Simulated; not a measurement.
# ZrBrCl: from a guess to a relaxed structure, part 3 of 3

Aim: relax a trial structure of ZrBrCl and see where it ends.

DFT PBE, scalar-relativistic, plane waves, PAW. The steps go on from the part before.

### 4 Spin check on a coarse mesh

input.yaml reads:

```yaml
crystal:
  lattice:
    - [3.4233164954, 2.402e-07, 0.0]
    - [-1.7116584557, 2.9646789301, 0.0]
    - [0.0, 0.0, 29.72593412]
  atoms:
    - { symbol: Zr, position: [0.0, 0.0, 0.2826519574], spin: 1.0 }
    - { symbol: Br, position: [0.6666666667, 0.3333333333, 0.3479497606] }
    - { symbol: Cl, position: [0.3333333333, 0.6666666667, 0.2236018847] }
  periodic: [true, true, false]
basis:
  ecutwfc: 420
kpoints:
  mp_grid: { grid: [6, 6, 1] }
hamiltonian:
  xc: pbe
scf:
  occupations: { method: gaussian, width: 0.1 }
  lower_state_search: "off"
output:
  forces: true
  stress: true
  eigenvalues: true
  populations: true
magnetization:
  spin_polarized: true
```

The run is started by

```
$ dft run input.yaml --threads 1 --pin off --max-ram 2560MiB --backend cpu --events-out ev --progress --plain --runs-dir out
```

The program printed, cut to the lines that bear on the results:

```text
[...]
SCF converged after 21 iterations
Magnetization: 0.0000 μB (13.0000 up, 13.0000 down)
Absolute magnetization: 0.0000 μB (∫|ρ↑−ρ↓|, with the PAW one-centre terms)
Spin contamination: 0.0000 ħ² per cell (⟨S²⟩ above its minimum at these occupations)
Per-site moments (μB) at R_I (Å): [(8.095231748688046e-6, 1.0903982087282937), (-8.929774323800247e-8, 1.142706495970573), (4.3095434342084626e-7, 1.0903982087282937)]
[...]
--- Band table (eV; the first three rows and the last of 14) ---
  k-point 0 ↑: bands = ["-53.8679", "-32.0161", "-31.7164", "-31.7164", "-21.5221", "-21.0373", "-10.9196", "-9.1412", "-8.4333", "-8.4333", "-6.8777", "-6.8777", "-5.0523", "-3.5349", "-3.5349", "-1.8703", "-1.8703", "-1.4964"]
[...]
--- Löwdin populations: 3 sites ---
  site symbol       q [e]    m [muB]
     0     Zr     11.6104     0.0000
     1     Br      7.0701    -0.0000
     2     Cl      7.1751     0.0000
  spilling = 0.005554 (of n_electrons = 26.000000)
```

Wall time 58 s (1 thread of Intel Xeon at 2.50GHz (Skylake/Cascade Lake), shared host); peak memory 0.51 GiB.

Per atom:

| atom | Löwdin electrons |
| --- | --- |
| Zr1 | 11.61 |
| Br2 | 7.07 |
| Cl3 | 7.17 |

The same cell is solved with trial moments on Zr. The largest site moment that stays is 0.00 μB and the cell's total 0.00 μB. The workflow keeps spin only above 0.25 μB on a site, so the next run goes without spin.

### 5 Final relaxation

The end of the coarse run is the new start.

input.yaml reads:

```yaml
crystal:
  lattice:
    - [3.4233164954, 2.402e-07, 0.0]
    - [-1.7116584557, 2.9646789301, 0.0]
    - [0.0, 0.0, 29.72593412]
  atoms:
    - { symbol: Zr, position: [0.0, 0.0, 0.2826519574] }
    - { symbol: Br, position: [0.6666666667, 0.3333333333, 0.3479497606] }
    - { symbol: Cl, position: [0.3333333333, 0.6666666667, 0.2236018847] }
  periodic: [true, true, false]
basis:
  ecutwfc: 420
kpoints:
  mp_grid: { grid: [18, 18, 1] }
hamiltonian:
  xc: pbe
scf:
  occupations: { method: gaussian, width: 0.1 }
output:
  forces: true
  stress: true
  eigenvalues: true
  write_density: true
  write_potential: true
  elf: true
  volumetric_format: npy
relax:
  adjacent_minimum: "off"
  f_tol: 0.01
  max_steps: 80
  cell: { stress_2d_tol: 0.02 }
```

The run is started by

```
$ dft run input.yaml --threads 1 --pin off --max-ram 2560MiB --backend cpu --events-out ev --progress --plain --runs-dir out
```

The program printed, cut to the lines that bear on the results:

```text
Warning: crystal.periodic: the lattice vector that does not repeat stood 0.000° off the slab's normal, 29.726 Å along it as the deck builds it. The run solves the slab on a vector along the normal, 31.193 Å long, with every atom where it was (on the deck's vector they left 26.03 Å outside [...]
Warning: RAYON_NUM_THREADS=1 ignored (pool sized by the plan → 1); use --threads N
[...]
[... 5 set-up lines as earlier in the session ...]
[...]
WARN: The output density's exchange-correlation potential varies sharply where the density is thin. Do not read a vacuum level from v_tot or v_xc, or from such a field of the output density. On a cell that repeats whose density bears no net charge and no dipole along the vacuum's axis use [...]
--- Relaxed structure (3 steps of the walk, 3 accepted, 1 SCFs on fresh bases) ---
  F+E_penalty+E_count = -8050.66159631 eV   max|allowed force component| = 2.826e-3 eV/Å   (the final SCF, on the basis selected at the relaxed cell)
  cell:  # Å, volume = 315.9528 Å³
    - [3.4199455799464986, 2.3995234386234445e-7, -1.0388154093629332e-81]
    - [-1.7099729977780747, 2.9617596318178006, -5.476597056921631e-82]
    - [-9.465519424180617e-81, -1.1227093880462948e-80, 31.19271353393067]
  atoms:
    - { symbol: Zr, position: [9.562119410926606e-20, 1.3062098029346034e-19, 0.2695405498081814] }
    - { symbol: Br, position: [0.6666666666666665, 0.3333333333333333, 0.3315894148160414] }
    - { symbol: Cl, position: [0.3333333333333332, 0.6666666666666667, 0.21290630032932345] }
```

Run time: 4.2 min. Hardware: 1 thread of Intel Xeon at 2.50GHz (Skylake/Cascade Lake), shared host; peak memory 0.6 GiB.

The steps of the relaxation:

| step | energy from step 1 (eV/cell) | largest force component (eV/Å) | area (Å²) |
| --- | --- | --- | --- |
| 1 | 0.0000 | 0.1263 | 10.149 |
| 2 | -0.0002 | 0.1124 | 10.127 |
| 3 | -0.0006 | 0.0028 | 10.129 |
| 4 | -0.0006 | 0.0028 | 10.129 |

Step 1 is the start. The plane-wave basis is chosen anew at step 4, where the geometry repeats and the energy can jump. The program itself set the box along c to 31.2 Å, to cut off the images.

|  | before | after |
| --- | --- | --- |
| a (Å) | 3.423 | 3.420 |
| b (Å) | 3.423 | 3.420 |
| γ (°) | 120.0 | 120.0 |
| area (Å²/atom) | 3.38 | 3.38 |
| thickness between outermost nuclei (Å) | 3.70 | 3.70 |
| shortest distance (Å) | 2.643 | 2.649 |
| layer group | p3m1 (No. 69) | p3m1 (No. 69) |

Density in a lattice plane of the grid's cell (edges 3.42 and 31.19 Å, at 0.000 of the third edge), which holds Zr.

Ten even steps from '0' (0.00 e/Å³) to '9' (3.13 e/Å³):
```
000000
000000
000000
000000
000000
000000
000000
000000
000000
000000
000000
000000
000100
210001
930003
000100
000000
000000
000000
000000
```
Columns run along the first of these edges and rows up along the second, over one cell in 6 and 20 even steps from the bottom left corner. Atoms in the plane (fractional): Zr at (0.00, 0.27).

ELF in the same plane.

Values, 12 rows by 6 columns:
```
0.00 0.00 0.00 0.00 0.00 0.00
0.00 0.00 0.00 0.00 0.00 0.00
0.00 0.00 0.00 0.00 0.00 0.00
0.00 0.00 0.00 0.00 0.00 0.00
0.00 0.00 0.00 0.00 0.00 0.00
0.00 0.00 0.00 0.00 0.00 0.00
0.00 0.00 0.00 0.01 0.00 0.00
0.07 0.25 0.76 0.84 0.77 0.25
0.84 0.64 0.10 0.25 0.10 0.64
0.00 0.01 0.14 0.29 0.14 0.01
0.00 0.00 0.00 0.00 0.00 0.00
0.00 0.00 0.00 0.00 0.00 0.00
```
Columns run along the first of these edges and rows up along the second, over one cell in 6 and 12 even steps from the bottom left corner. Atoms in the plane (fractional): Zr at (0.00, 0.27).

Both are smooth fields of the valence electrons: close to the nuclei they are not physical.

Outside the cores ELF peaks at 0.91 beside Cl, off the lines to its neighbours, 0.8 Å from Cl; 0.90 beside Br, off the lines to its neighbours, 0.9 Å from Br; 0.89 on the Br–Zr line, 0.9 Å from Br.

### 6 What came out

This closing draws on all 3 parts. Changes of volume or cell count from the first structure of part 1.

| quantity | value |
| --- | --- |
| symmetry at the end (tolerance 0.05 Å) | layer group p3m1 (No. 69) |
| relaxed cell | a = 3.420 Å, b = 3.420 Å, γ = 120.0° |
| area | 3.38 Å²/atom |
| thickness between outermost nuclei | 3.70 Å |
| energy over the elements (uncorrected; H, N, O, F and Cl as molecules) | -1.40 eV/atom |
| gap on the mesh | none (metal) |

In words: The layer group p3m1 (No. 69) is kept, and the area per atom shrinks by 23.4 % from the first guess. A negative formation energy is needed for stability but isn't enough; other structures and compounds were not set against it here. No finished test with a distortion of lower symmetry is shown, so the end may be a saddle point. Other magnetic orders were not searched. 
